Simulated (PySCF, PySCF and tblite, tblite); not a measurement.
# C6H6S: conformers and averaged spectra, part 2 of 3

PySCF and tblite. Atoms count from 0. Earlier steps stand in the parts before.

## (8) Shieldings, conformer 1: PBE0/pcSseg-1 in cyclohexane

The job: settings as JSON, then the geometry in Å.

```
{"job": {"xc": "PBE0", "basis": "pcSseg-1", "solvent": "cyclohexane", "kind": "nmr", "pop": false}, "charge": 0, "multiplicity": 1}
S      2.740834     0.712291    -0.406916
C      1.041327     0.288003    -0.179248
C      0.626627    -0.876511     0.478097
C     -0.731276    -1.146182     0.631834
C     -1.690343    -0.262088     0.140939
C     -1.277237     0.899254    -0.511322
C      0.077067     1.175697    -0.674759
H      3.256292    -0.440423     0.068631
H      1.367155    -1.575504     0.874780
H     -1.039358    -2.060082     1.145806
H     -2.753773    -0.477161     0.265051
H     -2.017648     1.600720    -0.903618
H      0.390988     2.084826    -1.193873
```

The log of the run:

```text
coarse grid: 11864 points
cycle   1  E = -629.9001854843  dE =  1.095e+00  |g| = 3.172e-01  |ddm| = 3.625e+00
cycle   2  E = -629.8992990016  dE =  8.865e-04  |g| = 3.408e-01  |ddm| = 8.055e-01
cycle   3  E = -629.9295511944  dE = -3.025e-02  |g| = 5.758e-02  |ddm| = 3.596e-01
cycle   4  E = -629.9302047603  dE = -6.536e-04  |g| = 3.388e-02  |ddm| = 9.327e-02
cycle   5  E = -629.9305072577  dE = -3.025e-04  |g| = 7.846e-03  |ddm| = 4.014e-02
cycle   6  E = -629.9305233900  dE = -1.613e-05  |g| = 1.590e-03  |ddm| = 1.077e-02
cycle   7  E = -629.9305238551  dE = -4.651e-07  |g| = 3.461e-04  |ddm| = 1.524e-03
final grid: 111232 points
cycle   8  E = -629.9749167246  dE = -2.233e-05  |g| = 7.706e-03  |ddm| = 4.160e-02
cycle   9  E = -629.9749095758  dE =  7.149e-06  |g| = 9.300e-03  |ddm| = 1.871e-02
cycle  10  E = -629.9749326782  dE = -2.310e-05  |g| = 5.255e-04  |ddm| = 1.053e-02
cycle  11  E = -629.9749327245  dE = -4.630e-08  |g| = 3.076e-04  |ddm| = 7.841e-04
cycle  12  E = -629.9749327506  dE = -2.606e-08  |g| = 3.733e-05  |ddm| = 3.185e-04
cycle  13  E = -629.9749327508  dE = -2.552e-10  |g| = 2.250e-05  |ddm| = 5.573e-05
converged SCF energy = -629.9749327508

GIAO shielding tensors (ppm)
atom      isotropic    diamagn.    paramagn.     s11        s22        s33       span
  0 S      507.442    1054.496    -547.054    327.176    397.639    797.511    470.335
  1 C       42.102     261.913    -219.811    -54.620     27.357    153.569    208.189
  2 C       52.449     252.003    -199.555    -48.992     53.930    152.408    201.400
  3 C       49.524     253.586    -204.063    -61.151     36.774    172.948    234.098
  4 C       55.260     253.463    -198.204    -52.740     40.165    178.354    231.094
  5 C       49.691     253.208    -203.517    -61.272     35.812    174.532    235.804
  6 C       53.582     250.840    -197.258    -51.680     45.229    167.197    218.876
  7 H       27.379      28.752      -1.373     20.400     26.419     35.319     14.919
  8 H       24.085      32.221      -8.136     19.834     23.532     28.889      9.055
  9 H       23.923      30.125      -6.202     20.614     24.432     26.723      6.109
 10 H       24.088      29.965      -5.877     21.007     24.878     26.379      5.372
 11 H       23.856      29.715      -5.859     20.545     24.472     26.550      6.006
 12 H       23.968      30.658      -6.690     19.780     23.191     28.931      9.152
```

It took 17 s on 1 thread of Arm Neoverse V1, shared host; peak memory 0.91 GiB.

In short: HOMO -6.40 eV, LUMO -0.39 eV; dipole 1.34 D.

## (9) Single-point energy, conformer 1: PBE0/def2-TZVP in cyclohexane

Changed since step 8:

```diff
@@ -1,2 +1,2 @@
-{"job": {"xc": "PBE0", "basis": "pcSseg-1", "solvent": "cyclohexane", "kind": "nmr", "pop": false}, "charge": 0, "multiplicity": 1}
+{"job": {"xc": "PBE0", "basis": "def2-TZVP", "solvent": "cyclohexane", "kind": "sp"}, "charge": 0, "multiplicity": 1}
 S      2.740834     0.712291    -0.406916
```

The log of the run:

```text
coarse grid: 11864 points
cycle   1  E = -630.0944765580  dE =  1.082e+00  |g| = 3.510e-01  |ddm| = 3.162e+00
cycle   2  E = -630.0890420868  dE =  5.434e-03  |g| = 3.852e-01  |ddm| = 7.408e-01
cycle   3  E = -630.1280793748  dE = -3.904e-02  |g| = 5.771e-02  |ddm| = 3.264e-01
cycle   4  E = -630.1286070394  dE = -5.277e-04  |g| = 4.027e-02  |ddm| = 9.985e-02
cycle   5  E = -630.1290329613  dE = -4.259e-04  |g| = 9.650e-03  |ddm| = 3.914e-02
cycle   6  E = -630.1290567534  dE = -2.379e-05  |g| = 2.327e-03  |ddm| = 1.400e-02
cycle   7  E = -630.1290577945  dE = -1.041e-06  |g| = 2.638e-04  |ddm| = 2.081e-03
final grid: 111232 points
cycle   8  E = -630.1156401859  dE = -4.439e-05  |g| = 8.675e-03  |ddm| = 1.113e-01
cycle   9  E = -630.1156300004  dE =  1.019e-05  |g| = 1.030e-02  |ddm| = 1.685e-02
cycle  10  E = -630.1156572951  dE = -2.729e-05  |g| = 8.748e-04  |ddm| = 1.026e-02
cycle  11  E = -630.1156574342  dE = -1.391e-07  |g| = 4.486e-04  |ddm| = 9.026e-04
cycle  12  E = -630.1156574897  dE = -5.558e-08  |g| = 6.939e-05  |ddm| = 3.984e-04
cycle  13  E = -630.1156574908  dE = -1.091e-09  |g| = 2.457e-05  |ddm| = 7.962e-05
cycle  14  E = -630.1156574910  dE = -1.453e-10  |g| = 6.494e-06  |ddm| = 2.628e-05
converged SCF energy = -630.1156574910
```

It took 21 s on 1 thread of Arm Neoverse V1, shared host; peak memory 0.93 GiB.

In short: HOMO -6.35 eV, LUMO -0.40 eV; dipole 1.24 D.

## (10) Averages: properties at PBE0/pcSseg-1 in cyclohexane

The job: settings as JSON, then the geometry in Å.

```
{"job": {"study": "conf", "smiles": "Sc1ccccc1", "search": {"seed": 3472, "n_embed": 90, "ff_keep": 14, "window": 4.0, "nmax": 5, "temps": [150, 200, 250, 298.15, 400], "t_ref": 298.15, "order": 0.002, "geom": true}, "level": {"nmr": {"xc": "PBE0", "basis": "pcSseg-1", "solvent": "cyclohexane"}, "sp": {"xc": "PBE0", "basis": "def2-TZVP", "solvent": "cyclohexane"}}, "kind": "conf"}, "charge": 0, "multiplicity": 1}
S      2.740834     0.712291    -0.406916
C      1.041327     0.288003    -0.179248
C      0.626627    -0.876511     0.478097
C     -0.731276    -1.146182     0.631834
C     -1.690343    -0.262088     0.140939
C     -1.277237     0.899254    -0.511322
C      0.077067     1.175697    -0.674759
H      3.256292    -0.440423     0.068631
H      1.367155    -1.575504     0.874780
H     -1.039358    -2.060082     1.145806
H     -2.753773    -0.477161     0.265051
H     -2.017648     1.600720    -0.903618
H      0.390988     2.084826    -1.193873
```

The log of the run:

```text
conformer  sym    E(xTB)   E(DFT)   G(298.15 K)  weight  dipole/D
    1     C1      0.000    0.000    0.000   1.0000    1.239

mean shielding (ppm) by class
class atoms           150 K      200 K      250 K   298.15 K      400 K
  0 S  0            507.442    507.442    507.442    507.442    507.442
  1 C  1             42.102     42.102     42.102     42.102     42.102
  2 C  2,6           53.015     53.015     53.015     53.015     53.015
  3 C  3,5           49.607     49.607     49.607     49.607     49.607
  4 C  4              55.26      55.26      55.26      55.26      55.26
  5 H  7             27.379     27.379     27.379     27.379     27.379
  6 H  8,12          24.026     24.026     24.026     24.026     24.026
  7 H  9,11          23.889     23.889     23.889     23.889     23.889
  8 H  10            24.088     24.088     24.088     24.088     24.088
```

Run time: 38 s. Hardware: 1 thread of Arm Neoverse V1, shared host. This counts the runs that the step sums up.

Against the first level, at 298 K (shifts, ppm; largest changes first):

```csv
atoms,PBE0/pcSseg-1,PBE0/pcSseg-1 in cyclohexane,change
S0,-4,-12,-8
"C2, C6",131.1,131.8,+0.7
C4,128.8,129.6,+0.7
"C3, C5",134.6,135.2,+0.6
H7,3.55,3.88,+0.33
"H8, H12",7.12,7.23,+0.11
"H9, H11",7.27,7.37,+0.10
H10,7.08,7.17,+0.09
C1,142.7,142.7,+0.1
```

Weights: from PBE0/def2-TZVP energies 1: 100 %; from PBE0/def2-TZVP in cyclohexane energies 1: 100 % (with a dispersion term where the level has one and the same thermal terms, so they don't follow from the SCF energies alone). Times: 35 s and 38 s.

## (11) Shieldings, conformer 1: PBE0/pcSseg-1 in chloroform

Changed since step 9:

```diff
@@ -1,2 +1,2 @@
-{"job": {"xc": "PBE0", "basis": "def2-TZVP", "solvent": "cyclohexane", "kind": "sp"}, "charge": 0, "multiplicity": 1}
+{"job": {"xc": "PBE0", "basis": "pcSseg-1", "solvent": "chloroform", "kind": "nmr", "pop": false}, "charge": 0, "multiplicity": 1}
 S      2.740834     0.712291    -0.406916
```

The log of the run:

```text
coarse grid: 11864 points
cycle   1  E = -629.9041137201  dE =  1.091e+00  |g| = 3.108e-01  |ddm| = 3.625e+00
cycle   2  E = -629.9046058666  dE = -4.921e-04  |g| = 3.273e-01  |ddm| = 7.523e-01
cycle   3  E = -629.9323178172  dE = -2.771e-02  |g| = 5.521e-02  |ddm| = 3.304e-01
cycle   4  E = -629.9329200849  dE = -6.023e-04  |g| = 3.172e-02  |ddm| = 8.615e-02
cycle   5  E = -629.9331840635  dE = -2.640e-04  |g| = 7.100e-03  |ddm| = 3.658e-02
cycle   6  E = -629.9331970954  dE = -1.303e-05  |g| = 1.493e-03  |ddm| = 9.506e-03
cycle   7  E = -629.9331975031  dE = -4.077e-07  |g| = 3.586e-04  |ddm| = 1.408e-03
final grid: 111232 points
cycle   8  E = -629.9775713546  dE = -2.275e-05  |g| = 7.620e-03  |ddm| = 4.195e-02
cycle   9  E = -629.9775657378  dE =  5.617e-06  |g| = 8.948e-03  |ddm| = 1.790e-02
cycle  10  E = -629.9775870052  dE = -2.127e-05  |g| = 4.810e-04  |ddm| = 9.760e-03
cycle  11  E = -629.9775870429  dE = -3.776e-08  |g| = 2.846e-04  |ddm| = 6.995e-04
cycle  12  E = -629.9775870649  dE = -2.197e-08  |g| = 3.439e-05  |ddm| = 2.816e-04
cycle  13  E = -629.9775870651  dE = -2.279e-10  |g| = 1.898e-05  |ddm| = 5.089e-05
converged SCF energy = -629.9775870651

GIAO shielding tensors (ppm)
atom      isotropic    diamagn.    paramagn.     s11        s22        s33       span
  0 S      514.056    1054.645    -540.589    335.060    403.892    803.216    468.156
  1 C       42.349     262.046    -219.697    -54.746     28.319    153.474    208.220
  2 C       52.072     251.793    -199.720    -49.356     51.828    153.745    203.101
  3 C       49.242     253.597    -204.355    -61.492     35.706    173.513    235.005
  4 C       54.973     253.468    -198.495    -53.170     39.191    178.896    232.066
  5 C       49.524     253.151    -203.627    -61.420     34.958    175.035    236.454
  6 C       53.355     250.826    -197.471    -51.954     44.579    167.439    219.393
  7 H       27.069      28.494      -1.425     20.051     25.957     35.199     15.149
  8 H       23.949      32.088      -8.139     19.651     23.444     28.752      9.101
  9 H       23.824      30.080      -6.256     20.494     24.368     26.612      6.118
 10 H       24.000      29.937      -5.937     20.902     24.815     26.283      5.381
 11 H       23.771      29.670      -5.899     20.431     24.421     26.461      6.030
 12 H       23.888      30.640      -6.753     19.674     23.134     28.854      9.180
```

Wall time 21 s (1 thread of Arm Neoverse V1, shared host); peak memory 0.92 GiB.

Key values: HOMO -6.42 eV, LUMO -0.39 eV; dipole 1.49 D.

## (12) Single-point energy, conformer 1: PBE0/def2-TZVP in chloroform

Changed since step 11:

```diff
@@ -1,2 +1,2 @@
-{"job": {"xc": "PBE0", "basis": "pcSseg-1", "solvent": "chloroform", "kind": "nmr", "pop": false}, "charge": 0, "multiplicity": 1}
+{"job": {"xc": "PBE0", "basis": "def2-TZVP", "solvent": "chloroform", "kind": "sp"}, "charge": 0, "multiplicity": 1}
 S      2.740834     0.712291    -0.406916
```

The log of the run:

```text
coarse grid: 11864 points
cycle   1  E = -630.0981953110  dE =  1.078e+00  |g| = 3.451e-01  |ddm| = 3.160e+00
cycle   2  E = -630.0950738031  dE =  3.122e-03  |g| = 3.686e-01  |ddm| = 7.436e-01
cycle   3  E = -630.1305933437  dE = -3.552e-02  |g| = 5.582e-02  |ddm| = 2.913e-01
cycle   4  E = -630.1310988081  dE = -5.055e-04  |g| = 3.780e-02  |ddm| = 9.002e-02
cycle   5  E = -630.1314720520  dE = -3.732e-04  |g| = 8.592e-03  |ddm| = 3.634e-02
cycle   6  E = -630.1314908024  dE = -1.875e-05  |g| = 2.123e-03  |ddm| = 1.336e-02
cycle   7  E = -630.1314916546  dE = -8.522e-07  |g| = 2.270e-04  |ddm| = 1.971e-03
final grid: 111232 points
cycle   8  E = -630.1180553716  dE = -4.477e-05  |g| = 8.616e-03  |ddm| = 1.125e-01
cycle   9  E = -630.1180470361  dE =  8.335e-06  |g| = 9.941e-03  |ddm| = 1.631e-02
cycle  10  E = -630.1180722646  dE = -2.523e-05  |g| = 8.083e-04  |ddm| = 9.662e-03
cycle  11  E = -630.1180723819  dE = -1.173e-07  |g| = 4.163e-04  |ddm| = 8.079e-04
cycle  12  E = -630.1180724292  dE = -4.729e-08  |g| = 6.579e-05  |ddm| = 3.517e-04
cycle  13  E = -630.1180724302  dE = -1.007e-09  |g| = 1.922e-05  |ddm| = 7.832e-05
cycle  14  E = -630.1180724303  dE = -9.015e-11  |g| = 5.744e-06  |ddm| = 2.645e-05
converged SCF energy = -630.1180724303
```

It took 19 s on 1 thread of Arm Neoverse V1, shared host; peak memory 0.93 GiB.

Key values: HOMO -6.37 eV, LUMO -0.40 eV; dipole 1.38 D.

## (13) The ensemble: properties at PBE0/pcSseg-1 in chloroform

The job: settings as JSON, then the geometry in Å.

```
{"job": {"study": "conf", "smiles": "Sc1ccccc1", "search": {"seed": 3472, "n_embed": 90, "ff_keep": 14, "window": 4.0, "nmax": 5, "temps": [150, 200, 250, 298.15, 400], "t_ref": 298.15, "order": 0.002, "geom": true}, "level": {"nmr": {"xc": "PBE0", "basis": "pcSseg-1", "solvent": "chloroform"}, "sp": {"xc": "PBE0", "basis": "def2-TZVP", "solvent": "chloroform"}}, "kind": "conf"}, "charge": 0, "multiplicity": 1}
S      2.740834     0.712291    -0.406916
C      1.041327     0.288003    -0.179248
C      0.626627    -0.876511     0.478097
C     -0.731276    -1.146182     0.631834
C     -1.690343    -0.262088     0.140939
C     -1.277237     0.899254    -0.511322
C      0.077067     1.175697    -0.674759
H      3.256292    -0.440423     0.068631
H      1.367155    -1.575504     0.874780
H     -1.039358    -2.060082     1.145806
H     -2.753773    -0.477161     0.265051
H     -2.017648     1.600720    -0.903618
H      0.390988     2.084826    -1.193873
```

The log of the run:

```text
conformer  sym    E(xTB)   E(DFT)   G(298.15 K)  weight  dipole/D
    1     C1      0.000    0.000    0.000   1.0000    1.377

mean shielding (ppm) by class
class atoms           150 K      200 K      250 K   298.15 K      400 K
  0 S  0            514.056    514.056    514.056    514.056    514.056
  1 C  1             42.349     42.349     42.349     42.349     42.349
  2 C  2,6           52.714     52.714     52.714     52.714     52.714
  3 C  3,5           49.383     49.383     49.383     49.383     49.383
  4 C  4             54.973     54.973     54.973     54.973     54.973
  5 H  7             27.069     27.069     27.069     27.069     27.069
  6 H  8,12          23.918     23.918     23.918     23.918     23.918
  7 H  9,11          23.798     23.798     23.798     23.798     23.798
  8 H  10              24.0       24.0       24.0       24.0       24.0
```

Wall time 40 s (1 thread of Arm Neoverse V1, shared host). This counts the runs that the step sums up.

Against the first level, at 298 K (shifts, ppm; largest changes first):

```csv
atoms,PBE0/pcSseg-1,PBE0/pcSseg-1 in chloroform,change
S0,-4,-19,-15
"C2, C6",131.1,132.5,+1.4
C4,128.8,130.2,+1.4
"C3, C5",134.6,135.8,+1.2
H7,3.55,4.18,+0.63
"H8, H12",7.12,7.33,+0.21
"H9, H11",7.27,7.45,+0.18
H10,7.08,7.25,+0.17
C1,142.7,142.8,+0.2
```

Weights: from PBE0/def2-TZVP energies 1: 100 %; from PBE0/def2-TZVP in chloroform energies 1: 100 % (with a dispersion term where the level has one and the same thermal terms, so they don't follow from the SCF energies alone). Times: 35 s and 40 s.

[end of part 2 of 3]
